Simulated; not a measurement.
# BaS: a closer look at a trial structure, part 4 of 4

This session takes a relaxed cell of BaS and sets out to compute bands, density of states and charges, tighten the relaxation, compute its phonons and see how the gap depends on the functional.

DFT PBE, scalar-relativistic, plane waves, PAW.

## Step 10: Eigenvalues a small step from each edge (r2SCAN)

input.yaml reads:

```yaml
crystal:
  lattice:
    - [5.3813150886, 0.0, 0.0]
    - [-2.6906575443, 4.6603555725, 0.0]
    - [0.0, 0.0, 6.3841780166]
  atoms:
    - { symbol: Ba, position: [0.3333333333, 0.6666666667, 0.4365517913] }
    - { symbol: Ba, position: [0.6666666667, 0.3333333333, 0.9365517913] }
    - { symbol: S, position: [0.3333333333, 0.6666666667, -0.0634168613] }
    - { symbol: S, position: [0.6666666667, 0.3333333333, 0.4365831387] }
basis:
  ecutwfc: 500
kpoints:
  mp_grid: { grid: [6, 6, 4] }
hamiltonian:
  xc: r2scan
scf:
  occupations: { method: gaussian, width: 0.02 }
output:
  forces: false
  stress: false
  eigenvalues: true
  eigenstates:
    kpoints:
      - [0.0, 0.0, 0.0]
      - [0.017129258, -0.008564629, 0.0]
      - [-0.017129258, 0.008564629, 0.0]
      - [0.0, 0.014834373, 0.0]
      - [0.0, -0.014834373, 0.0]
      - [0.0, 0.0, 0.02032147]
      - [0.0, 0.0, -0.02032147]
      - [0.012112214, 0.004433378, 0.0]
      - [-0.012112214, -0.004433378, 0.0]
      - [0.012112214, -0.006056107, 0.014369449]
      - [-0.012112214, 0.006056107, -0.014369449]
      - [0.0, 0.010489485, 0.014369449]
      - [0.0, -0.010489485, -0.014369449]
      - [0.009889582, 0.003619838, 0.011732606]
      - [-0.009889582, -0.003619838, -0.011732606]
      - [0.333333, 0.333333, 0.0]
      - [0.350462258, 0.324768371, 0.0]
      - [0.316203742, 0.341897629, 0.0]
      - [0.333333, 0.348167373, 0.0]
      - [0.333333, 0.318498627, 0.0]
      - [0.333333, 0.333333, 0.02032147]
      - [0.333333, 0.333333, -0.02032147]
      - [0.345445214, 0.337766378, 0.0]
      - [0.321220786, 0.328899622, 0.0]
      - [0.345445214, 0.327276893, 0.014369449]
      - [0.321220786, 0.339389107, -0.014369449]
      - [0.333333, 0.343822485, 0.014369449]
      - [0.333333, 0.322843515, -0.014369449]
      - [0.343222582, 0.336952838, 0.011732606]
      - [0.323443418, 0.329713162, -0.011732606]
    e_range: [-4.404373, 4.404373]
checkpoint:
  read: start.run
  write: ck
  compress: false
  write_wavefunctions: false
  write_every: 100000
```

Launch:

```
$ dft run input.yaml --threads 1 --pin off --max-ram 2048MiB --backend cpu --events-out ev --progress --plain --runs-dir out
```

The program printed:

```text
[... 33 lines left out ...]
SCF 1 converged in 2 iterations: F = -13749.716584 eV  dr2 = 7.31e-9
NSCF: frozen V_eff on 30 k-points
SCF converged after 2 iterations
Free energy (F): -13749.716584 eV
Harris-Foulkes:  -13749.716584 eV  (|F-HF|=1.07e-8)
Internal energy: -13749.716584 eV  (E = F + TS)
E sigma→0 (E₀):  -13749.716584 eV
Fermi energy:    5.192068 eV
--- Per-component energies (eV) ---
  E_band       = -179.289828
  E_kinetic    = 551.650091
  E_local      = -1116.954616  (includes V_loc(G=0)·N_el)
  E_nonlocal   = 167.516868
  E_hartree    = 381.339452
  E_xc         = -499.835357
  E_vxc        = -487.228490  (∫ρ·V_xc dr)
  E_paw        = -11722.101592  (= ΣΔE_a)
  E_vpaw       = -80.660599  (= ΣTr[D̂ρ^β])
  E_aug_tail   = 0.000000  (compensation charges beyond the density's cutoff)
  E_vtau       = 23.708009  (kinetic-family band-sum trace: ∫τ·v_τ [+ j·A + Jᵃ·Aᵃ] dr)
  E_ewald      = -1511.252728
  E_core_change = -0.078702  (= ΣΔE_core)
  E_smearing   = -0.000000  (= −TS)
  E_closure    = -0.000000  (closes the sum)
  Σ components = -13749.716584   (vs F -13749.716584, Δ=0.00e0)
--- Band table (eV; the first three rows and the last of 21) ---
  k-point 0: bands = ["-23.1405", "-23.0857", "-8.2124", "-8.0550", "-8.0550", "-7.8985", "-7.8985", "-7.7872", "-6.9251", "-6.8686", "2.8494", "2.8494", "2.9264", "2.9264", "3.3797", "3.7399", "6.8758", "7.9423", "7.9423", "9.1803"]
  k-point 1: bands = ["-23.1323", "-23.0935", "-8.3347", "-8.0970", "-8.0319", "-8.0319", "-7.9212", "-7.9212", "-6.5967", "-6.5666", "2.8132", "2.8132", "2.8719", "2.8719", "2.9561", "3.0980", "7.1865", "8.4581", "8.4581", "8.8978"]
  k-point 2: bands = ["-23.1127", "-23.1127", "-8.3665", "-8.3665", "-7.9764", "-7.9764", "-7.9764", "-7.9764", "-6.3264", "-6.3264", "2.5752", "2.5752", "2.7990", "2.7990", "2.7990", "2.7990", "7.8777", "7.8777", "9.7456", "9.7456"]
  k-point 20: bands = ["-23.1073", "-23.1073", "-8.8438", "-8.8438", "-8.0450", "-8.0450", "-7.8056", "-7.8056", "-5.8243", "-5.8243", "2.2902", "2.2902", "2.9463", "2.9463", "3.3365", "3.3365", "7.4527", "7.4527", "9.1681", "9.1681"]
```

Wall time 25 s (1 thread of Arm Neoverse V1, shared host); peak memory 0.56 GiB.

The search puts the valence top at k = (0.000, 0.000, 0.000) and the conduction bottom at (0.333, 0.333, 0.000), 2.90 eV apart.

Effective masses from the curvature, by central differences over 0.02 1/Å, in electron masses along Cartesian directions (n/a: flat, of the wrong sign, or not an extremum):

```tsv
carrier	band	x	y	z	[110]	[101]	[011]	[111]
hole	16	2.58	2.58	0.25	2.58	0.46	0.46	0.63
electron	17	0.72	0.72	0.41	0.72	0.52	0.52	0.57
```

Spin-orbit coupling is left out. 

## Step 11: Comparison of the levels of theory

```tsv
level	gap (eV)	pressure (GPa)	CPU time	against the first
PBE	2.56	0.0	73 s	× 1
r2SCAN	2.90	0.0	1.7 min	× 1.4
```

All at the geometry relaxed with the first.

## Step 12: Summary of results

The summary covers parts 1 to 4.

| quantity | value |
| --- | --- |
| gap | 2.56 eV, indirect on the path |
| Bader charges | Ba +1.43, S -1.43 e |
| highest frequency on the q mesh (Γ without the LO field) | 203 cm⁻¹ |
| zero-point energy | 23.0 meV/atom |
| S and C_V at 300 K | 5.02 and 2.90 k_B/atom |
| gap (r2SCAN) | 2.90 eV, indirect on the path |
| Bader charges (r2SCAN) | Ba +1.48, S -1.48 e |
| gap over the zone (r2SCAN) | 2.90 eV, indirect |
| valence top, conduction bottom (fractional k) (r2SCAN) | (0.000, 0.000, 0.000), (0.333, 0.333, 0.000) |
| hole masses (r2SCAN) | 0.25 to 2.58 m0 along the directions sampled |
| electron masses (r2SCAN) | 0.41 to 0.72 m0 along the directions sampled |

In words: It has a gap of 2.56 eV, with the valence top at Γ and the conduction bottom at K on the path. Of the projected weight, the top eV of the valence band is S 3p (97 %). By Bader's charges (1.4 e at most) the bonding is polar. On the 2×2×1 q mesh all modes are real. The q mesh is coarse, so values between its points are rough. At 300 K the heat capacity has reached 97 % of the Dulong–Petit value, so most modes are already excited. The gap runs from 2.56 eV with PBE to 2.90 eV with r2SCAN.
